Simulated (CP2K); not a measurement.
# GFN0-xTB run of SiPH2OF (SMILES F[SiH]1OP1)

What is the energy difference between two shapes of SiPH2OF at GFN0-xTB? Input form: an ASE script.

Program for the calculation: CP2K 2026.2.

1 further run of the same task is left out (it didn't finish).

### Step 1. The molecule

SiPH2OF: 6 atoms, total charge 0, spin state singlet. SMILES: `F[SiH]1OP1`. The coordinates come from a GFN2-xTB relaxation.

Bond lengths: F1–Si2 1.604 Å, Si2–O3 1.631 Å, Si2–P4 2.183 Å, O3–P4 1.767 Å, Si2–H5 1.432 Å, P4–H6 1.410 Å. Angles: F1–Si2–O3 111.6°, F1–Si2–P4 121.0°, O3–Si2–P4 52.8°, Si2–O3–P4 79.8°, Si2–P4–O3 47.4°, F1–Si2–H5 108.8°, O3–Si2–H5 118.9°, P4–Si2–H5 128.9°, Si2–P4–H6 93.9°, O3–P4–H6 95.2°.

### Step 2. Energy and gradient at GFN0-xTB

molecule.xyz

```xyz
6

F     -1.411750    -1.122620    -0.316480
Si    -0.053470    -0.323440    -0.615230
O     -0.141970     1.223630    -0.105230
P      1.086500     0.600030     1.001480
H      0.349330    -0.584380    -1.964320
H      0.171360     0.206770     1.999780
```

run.py

```python
import numpy as np
from ase.io import read
from ase.calculators.cp2k import CP2K

atoms = read("molecule.xyz")
atoms.set_cell([18.5, 18.3, 20.0])
atoms.center()
cp2k_input = """
&FORCE_EVAL
    METHOD QS
    &DFT
        ! Quickstep
        &QS
            METHOD XTB
            EPS_DEFAULT 1.0E-10
            &XTB
                GFN_TYPE 0
                CHECK_ATOMIC_CHARGES F
            &END XTB
        &END QS
        &POISSON
            PERIODIC NONE
            POISSON_SOLVER ANALYTIC
        &END POISSON
        ! SCF settings
        &SCF
            SCF_GUESS ATOMIC
            EPS_SCF 1.0E-06
            MAX_SCF 150
            ADDED_MOS 8
            &DIAGONALIZATION
                ALGORITHM STANDARD
            &END DIAGONALIZATION
            &MIXING
                METHOD DIRECT_P_MIXING
                ALPHA 0.4
            &END MIXING
            &SMEAR ON
                METHOD FERMI_DIRAC
                ELECTRONIC_TEMPERATURE [K] 300
            &END SMEAR
        &END SCF
        &PRINT
            &MOMENTS
                PERIODIC F
                REFERENCE COM
                MAX_MOMENT 1
            &END MOMENTS
            &MO ON
                ENERGIES T
                OCCUPATION_NUMBERS T
                NDIGITS 6
                &EACH
                    QS_SCF 0
                &END EACH
                ADD_LAST NUMERIC
            &END MO
            &HIRSHFELD OFF
            &END HIRSHFELD
        &END PRINT
    &END DFT
    ! structure
    &SUBSYS
    &END SUBSYS
&END FORCE_EVAL
"""
calculator = CP2K(command="cp2k.psmp -s", label="molecule", inp=cp2k_input, basis_set=None, basis_set_file=None, potential_file=None, pseudo_potential=None, xc=None, cutoff=None, max_scf=None, charge=None, uks=False,
            force_eval_method=None, print_level="LOW", poisson_solver=None, stress_tensor=False)
atoms.calc = calculator
print("E / eV:", round(atoms.get_potential_energy(), 6))
forces = atoms.get_forces()
print(np.array2string(forces, precision=5, suppress_small=True))
print("largest force / (eV/A): %.4f" % np.linalg.norm(forces, axis=1).max())
```

The run is started by

```
$ OMP_NUM_THREADS=1 python run.py
```

Standard output:

```text
E / eV: -338.410408
[[-0.60552 -0.39734  0.11292]
 [ 0.61947  0.28162 -0.25044]
 [ 0.08779  0.15481  0.07463]
 [-0.1011   0.003   -0.23089]
 [ 0.00461  0.01373  0.21129]
 [-0.00526 -0.05582  0.08249]]
largest force / (eV/A): 0.7330
```

molecule.out (excerpt; [...] marks lines left out):

```text
CP2K| version string:                                       CP2K version 2026.2
[...]
 GLOBAL| Method name                                                        CP2K
[...]
 GLOBAL| Run type                                                   ENERGY_FORCE
[...]
 *** WARNING in qs_kind_types.F:2330 :: Information provided in the input ***
 *** file regarding BASIS for KIND <F> will be ignored!                   ***
 *** WARNING in qs_kind_types.F:2330 :: Information provided in the input ***
 *** file regarding BASIS for KIND <Si> will be ignored!                  ***
 *** WARNING in qs_kind_types.F:2330 :: Information provided in the input ***
 *** file regarding BASIS for KIND <O> will be ignored!                   ***
 *** WARNING in qs_kind_types.F:2330 :: Information provided in the input ***
 *** file regarding BASIS for KIND <P> will be ignored!                   ***
 *** WARNING in qs_kind_types.F:2330 :: Information provided in the input ***
[... 45 lines left out ...]
  Core Hamiltonian energy:                                    -12.41192021040107
[...]
  Fermi energy:                                                -0.31323612810852
[...]
 TB_DIPOLE| Moment [Debye]          2.39210150      -2.05322680      -0.90187470
 TB_DIPOLE| Derivative [a.u.]       0.00000000       0.00000000       0.00000000
[... 13 lines left out ...]
[...]
 ENERGY| Total FORCE_EVAL ( QS ) energy [hartree]            -12.436354215635525
[...]
```

Wall time 0.89 s (1 thread of Arm Neoverse V1, shared host).

### Step 3. The distorted shape at the same level

molecule.xyz

```xyz
6

F     -1.459700    -1.118087    -0.305385
Si    -0.081438    -0.318325    -0.619196
O     -0.161035     1.248220    -0.108754
P      1.117854     0.594674     0.984473
H      0.338640    -0.570338    -1.935995
H      0.180636     0.197225     1.995381
```

calc.py

```python
import numpy as np
from ase.io import read
from ase.calculators.cp2k import CP2K

atoms = read("molecule.xyz")
atoms.set_cell([18.6, 18.4, 19.9])
atoms.center()
template = """
&FORCE_EVAL
  METHOD QS
  &DFT
    CHARGE 0
    MULTIPLICITY 1
    # Quickstep
    &QS
      METHOD XTB
      EPS_DEFAULT 1.0E-10
      &XTB
        GFN_TYPE 0
        CHECK_ATOMIC_CHARGES F
      &END XTB
    &END QS
    # cluster boundary conditions
    &POISSON
      PERIODIC NONE
      POISSON_SOLVER ANALYTIC
    &END POISSON
    # self-consistent field
    &SCF
      SCF_GUESS ATOMIC
      EPS_SCF 1.0E-06
      MAX_SCF 150
      ADDED_MOS 8
      &DIAGONALIZATION
        ALGORITHM STANDARD
      &END DIAGONALIZATION
      &MIXING
        METHOD DIRECT_P_MIXING
        ALPHA 0.4
      &END MIXING
      &SMEAR ON
        METHOD FERMI_DIRAC
        ELECTRONIC_TEMPERATURE [K] 300
      &END SMEAR
    &END SCF
    # extra output
    &PRINT
      &MOMENTS
        PERIODIC F
        REFERENCE COM
        MAX_MOMENT 1
      &END MOMENTS
      &MO ON
        ENERGIES T
        OCCUPATION_NUMBERS T
        NDIGITS 6
        &EACH
          QS_SCF 0
        &END EACH
        ADD_LAST NUMERIC
      &END MO
      &HIRSHFELD OFF
      &END HIRSHFELD
    &END PRINT
  &END DFT
  # structure
  &SUBSYS
  &END SUBSYS
&END FORCE_EVAL
"""
cp2k = CP2K(command="cp2k.psmp -s", label="qs", inp=template, basis_set=None, basis_set_file=None, potential_file=None, pseudo_potential=None, xc=None, cutoff=None, max_scf=None, charge=None, uks=False,
            force_eval_method=None, print_level="LOW", poisson_solver=None, stress_tensor=False)
atoms.calc = cp2k
e = atoms.get_potential_energy()
f = atoms.get_forces()
print(f"energy = {e:.6f} eV")
print("forces (eV/angstrom):")
for s, v in zip(atoms.get_chemical_symbols(), f):
    print(f"{s:2s} {v[0]:10.5f} {v[1]:10.5f} {v[2]:10.5f}")
```

The run is started by

```
$ OMP_NUM_THREADS=1 python calc.py
```

Standard output:

```text
energy = -338.401357 eV
forces (eV/angstrom):
F    -0.11697   -0.11297    0.00387
Si    0.17563    0.57188    0.57937
O     0.30874   -0.30311    0.12021
P    -0.75310   -0.11565   -0.23342
H     0.09803   -0.11006   -0.28958
H     0.28767    0.06991   -0.18044
```

qs.out (excerpt; [...] marks lines left out):

```text
CP2K| version string:                                       CP2K version 2026.2
[...]
 GLOBAL| Method name                                                        CP2K
[...]
 GLOBAL| Run type                                                   ENERGY_FORCE
[...]
 *** WARNING in qs_kind_types.F:2330 :: Information provided in the input ***
 *** file regarding BASIS for KIND <F> will be ignored!                   ***
 *** WARNING in qs_kind_types.F:2330 :: Information provided in the input ***
 *** file regarding BASIS for KIND <Si> will be ignored!                  ***
 *** WARNING in qs_kind_types.F:2330 :: Information provided in the input ***
 *** file regarding BASIS for KIND <O> will be ignored!                   ***
 *** WARNING in qs_kind_types.F:2330 :: Information provided in the input ***
 *** file regarding BASIS for KIND <P> will be ignored!                   ***
 *** WARNING in qs_kind_types.F:2330 :: Information provided in the input ***
[... 45 lines left out ...]
  Core Hamiltonian energy:                                    -12.40625545332266
[...]
  Fermi energy:                                                -0.31651244916983
[...]
 TB_DIPOLE| Moment [Debye]          2.64668491      -2.22444094      -1.02387418
 TB_DIPOLE| Derivative [a.u.]       0.00000000       0.00000000       0.00000000
[... 13 lines left out ...]
[...]
 ENERGY| Total FORCE_EVAL ( QS ) energy [hartree]            -12.436021587194396
[...]
```

Wall time 0.87 s (1 thread of Arm Neoverse V1, shared host).

### Step 4. Outcome

Level: GFN0-xTB.

```
                                                  quantity         value
                                 first shape: total energy  -12.43635 Eh
    first shape: dipole moment (from atomic charges alone)        3.28 D
                                  first shape: HOMO energy     -10.26 eV
                                  first shape: LUMO energy      -7.63 eV
                                first shape: HOMO–LUMO gap       2.64 eV
                            first shape: dispersion energy  -3.99 kJ/mol
                             distorted shape: total energy  -12.43602 Eh
distorted shape: dipole moment (from atomic charges alone)        3.61 D
                              distorted shape: HOMO energy     -10.30 eV
                              distorted shape: LUMO energy      -7.72 eV
                            distorted shape: HOMO–LUMO gap       2.58 eV
                        distorted shape: dispersion energy  -4.00 kJ/mol
                    energy change with the atoms displaced      0.009 eV
```

In words: With the atoms displaced the energy rises by 0.01 eV (0.2 kcal/mol). The first shape isn't relaxed at this level, so the change isn't measured from a minimum. The dipole (first shape) comes from point charges on the atoms alone, without atomic dipoles, so it is partial. The dipole (distorted shape) comes from point charges on the atoms alone, without atomic dipoles, so it is partial.
